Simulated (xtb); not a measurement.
# GFN0-xTB run of NiAs2H8 (trans-NiH2(AsH3)2)

Aim: the vertical singlet–triplet gap of NiAs2H8 (trans-NiH2(AsH3)2) at GFN0-xTB, from 2 runs. 

Program for the calculation: xtb 6.7.1.

5 further runs of the same task are left out: 5 set aside as unsound or not needed.

### Step 1. The system as given

NiAs2H8: 11 atoms, total charge 0, spin state singlet. As SMILES, `[H][Ni]([H])(<-[AsH3])<-[AsH3]`. Geometry: a GFN2-xTB relaxation, a rough one for these elements and not checked as a minimum.

Bond lengths: Ni1–As3 2.225 Å, Ni1–As8 2.225 Å, Ni1–H2 1.502 Å, As3–H4 1.483 Å, As3–H5 1.478 Å, As3–H6 1.484 Å, Ni1–H7 1.508 Å, As8–H9 1.484 Å, As8–H10 1.478 Å, As8–H11 1.484 Å. Some angles: As3–Ni1–As8 179.3°, Ni1–As3–H4 125.2°, Ni1–As3–H5 115.5°, Ni1–As3–H6 126.7°, As3–Ni1–H7 89.5°, H2–Ni1–As3 90.7°, H2–Ni1–As8 90.1°, H7–Ni1–As8 89.7°, Ni1–As8–H9 125.9°, Ni1–As8–H10 115.2°.

### Step 2. Energy and gradient at GFN0-xTB

in.coord reads:

```
$coord angs
     0.0212700     0.0008000    -0.0006500  Ni
     1.5223900    -0.0045900     0.0469000  H
     0.0000600     2.2240100     0.0790500  As
    -1.0545100     3.0465800     0.7193400  H
    -0.1199400     2.9074000    -1.2262400  H
     1.0988500     3.1049800     0.5483700  H
    -1.4854500     0.0009300    -0.0517200  H
     0.0135300    -2.2228500    -0.0816400  As
    -1.0359500    -3.0680000    -0.7025200  H
    -0.0803700    -2.9009100     1.2284400  H
     1.1201300    -3.0883500    -0.5593300  H
$end
```

Run with:

```
xtb in.coord --json --gfn 0 -c 0 --grad > out.txt 2> xtb.err
```

What it wrote:

```text
* xtb version 6.7.1
[...]
          :  # basis functions                  46          :
[...]
          :  # electrons                        28          :
[...]
 Zeroth order Hamiltonian       ...        0 min,  0.000 sec ( 12.972%)
[...]
         ::                     SUMMARY                     ::
         :::::::::::::::::::::::::::::::::::::::::::::::::::::
         :: total energy             -13.390630821830 Eh    ::
         :: gradient norm              0.031821904564 Eh/a0 ::
         :: HOMO-LUMO gap              2.896977693492 eV    ::
         ::.................................................::
         :: H0 energy                -13.442219283883 Eh    ::
         :: repulsion energy           0.064255974032 Eh    ::
         :: electrostat energy        -0.009819077569 Eh    ::
         :: -> Gsolv                   0.000000000000 Eh    ::
         ::    -> Gsasa                0.000000000000 Eh    ::
         ::    -> Gshift               0.000000000000 Eh    ::
         :: dispersion energy         -0.002848434411 Eh    ::
         :: short-range corr.          0.000000000000 Eh    ::
         :: add. restraining           0.000000000000 Eh    ::
         :: total charge               0.000000000000 e     ::
         :::::::::::::::::::::::::::::::::::::::::::::::::::::
[...]
        14        2.0000           -0.3869480             -10.5294 (HOMO)
        15                         -0.2804860              -7.6324 (LUMO)
[...]
     #   Z          covCN         q      C6AA      α(0)
     1  28 Ni       3.609     0.172   165.037    26.811
     2   1 H        0.874    -0.041     3.905     3.094
     3  33 As       3.852    -0.106   240.009    28.147
     4   1 H        0.973     0.021     2.713     2.574
     5   1 H        0.973     0.019     2.735     2.584
     6   1 H        0.973     0.021     2.711     2.573
     7   1 H        0.870    -0.041     3.898     3.092
     8  33 As       3.852    -0.106   240.008    28.147
     9   1 H        0.973     0.021     2.712     2.573
    10   1 H        0.973     0.019     2.736     2.585
    11   1 H        0.973     0.021     2.711     2.573
[...]
     #   Z sym  total        # sym  WBO       # sym  WBO       # sym  WBO
 ---------------------------------------------------------------------------
     1  28 Ni   3.251 --     2 H    0.762     7 H    0.754     3 As   0.741
                             8 As   0.740
     2   1 H    0.838 --     1 Ni   0.762
     3  33 As   3.564 --     5 H    0.919     4 H    0.918     6 H    0.917
                             1 Ni   0.741
     4   1 H    0.967 --     3 As   0.918
     5   1 H    0.971 --     3 As   0.919
     6   1 H    0.966 --     3 As   0.917
     7   1 H    0.838 --     1 Ni   0.754
     8  33 As   3.564 --    10 H    0.920     9 H    0.917    11 H    0.917
                             1 Ni   0.740
     9   1 H    0.966 --     8 As   0.917
    10   1 H    0.971 --     8 As   0.920
[...]
          | TOTAL ENERGY              -13.390630821830 Eh   |
          | GRADIENT NORM               0.031821904564 Eh/α |
          | HOMO-LUMO GAP               2.896977693492 eV   |
           -------------------------------------------------
[...]
```

Standard error:

```text
normal termination of xtb
```

It took 0.025 s on 1 thread of AMD EPYC 9R45 (Zen 5), shared host.

### Step 3. The triplet at the same level

mol.coord reads:

```
$coord
      0.040194474671      0.001511780900     -0.001228321981  ni
      2.876900154869     -0.008673842912      0.088628155245  h
      0.000113383567      4.202769798429      0.149382850152  as
     -1.992735095679      5.757201816762      1.359355590488  h
     -0.226653751388      5.494189734737     -2.317257763061  h
      2.076525552045      5.867561822441      1.036269114961  h
     -2.807093671825      0.001757445296     -0.097736635166  h
      0.025567994466     -4.200577716124     -0.154277240814  as
     -1.957661778806     -5.797679750352     -1.327570397072  h
     -0.151877288636     -5.481925412188      2.321415160535  h
      2.116738923977     -5.836135676988     -1.056980513287  h
$end
```

Run with:

```
xtb mol.coord --json --grad --gfn 0 -c 0 -u 2 > mol.out 2> xtb.err
```

What it wrote:

```text
* xtb version 6.7.1
[...]
          :  # basis functions                  46          :
[...]
          :  # electrons                        28          :
[...]
 Zeroth order Hamiltonian       ...        0 min,  0.000 sec ( 11.635%)
[...]
         ::                     SUMMARY                     ::
         :::::::::::::::::::::::::::::::::::::::::::::::::::::
         :: total energy             -13.284320467002 Eh    ::
         :: gradient norm              0.044245391377 Eh/a0 ::
         :: HOMO-LUMO gap              1.445869161354 eV    ::
         ::.................................................::
         :: H0 energy                -13.335908929053 Eh    ::
         :: repulsion energy           0.064255974030 Eh    ::
         :: electrostat energy        -0.009819077569 Eh    ::
         :: -> Gsolv                   0.000000000000 Eh    ::
         ::    -> Gsasa                0.000000000000 Eh    ::
         ::    -> Gshift               0.000000000000 Eh    ::
         :: dispersion energy         -0.002848434411 Eh    ::
         :: short-range corr.          0.000000000000 Eh    ::
         :: add. restraining           0.000000000000 Eh    ::
         :: total charge               0.000000000000 e     ::
         :::::::::::::::::::::::::::::::::::::::::::::::::::::
[...]
        15        1.0000           -0.2804860              -7.6324 (HOMO)
        16                         -0.2273513              -6.1865 (LUMO)
[...]
     #   Z          covCN         q      C6AA      α(0)
     1  28 ni       3.609     0.172   165.037    26.811
     2   1 h        0.874    -0.041     3.905     3.094
     3  33 as       3.852    -0.106   240.009    28.147
     4   1 h        0.973     0.021     2.713     2.574
     5   1 h        0.973     0.019     2.735     2.584
     6   1 h        0.973     0.021     2.711     2.573
     7   1 h        0.870    -0.041     3.898     3.092
     8  33 as       3.852    -0.106   240.008    28.147
     9   1 h        0.973     0.021     2.712     2.573
    10   1 h        0.973     0.019     2.736     2.585
    11   1 h        0.973     0.021     2.711     2.573
[...]
     #   Z sym  total        # sym  WBO       # sym  WBO       # sym  WBO
 ---------------------------------------------------------------------------
     1  28 ni   2.899 --     8 as   0.676     3 as   0.675     2 h    0.672
                             7 h    0.666
     2   1 h    0.776 --     1 ni   0.672
     3  33 as   3.583 --     5 h    0.932     4 h    0.928     6 h    0.926
                             1 ni   0.675
     4   1 h    0.966 --     3 as   0.928
     5   1 h    0.975 --     3 as   0.932
     6   1 h    0.964 --     3 as   0.926
     7   1 h    0.782 --     1 ni   0.666
     8  33 as   3.586 --    10 h    0.931     9 h    0.927    11 h    0.927
                             1 ni   0.676
     9   1 h    0.965 --     8 as   0.927
    10   1 h    0.975 --     8 as   0.931
[...]
          | TOTAL ENERGY              -13.284320467002 Eh   |
          | GRADIENT NORM               0.044245391377 Eh/α |
          | HOMO-LUMO GAP               1.445869161354 eV   |
           -------------------------------------------------
[...]
```

Standard error:

```text
normal termination of xtb
```

Run time: 0.021 s. Hardware: 1 thread of AMD EPYC 9R45 (Zen 5), shared host.

### Step 4. Outcome

Level: GFN0-xTB.

| quantity | value |
| --- | --- |
| singlet: total energy | -13.39063 Eh |
| singlet: dipole moment | 0.02 D |
| singlet: HOMO energy | -10.53 eV |
| singlet: LUMO energy | -7.63 eV |
| singlet: HOMO–LUMO gap | 2.90 eV |
| singlet: dispersion energy | -7.48 kJ/mol |
| singlet: largest force on an atom | 0.969 eV/Å |
| singlet: mean polarisability (D4 model) | 104.8 bohr³ |
| triplet: total energy | -13.28432 Eh |
| triplet: dipole moment | 0.13 D |
| triplet: HOMO energy (partly filled) | -7.63 eV |
| triplet: LUMO energy | -6.19 eV |
| triplet: dispersion energy | -7.48 kJ/mol |
| triplet: largest force on an atom | 0.829 eV/Å |
| triplet: mean polarisability (D4 model) | 104.8 bohr³ |
| vertical energy of the triplet above the singlet | 2.893 eV |

**Reading.** The method runs without spin polarisation, so open shells lack the exchange term that lowers high spin: such gaps come out too high and can have the wrong sign. The largest force (singlet) is 0.97 eV/Å: the shape isn't a stationary point for this species at this level. At this shape the triplet lies 2.89 eV (67 kcal/mol) above the singlet.
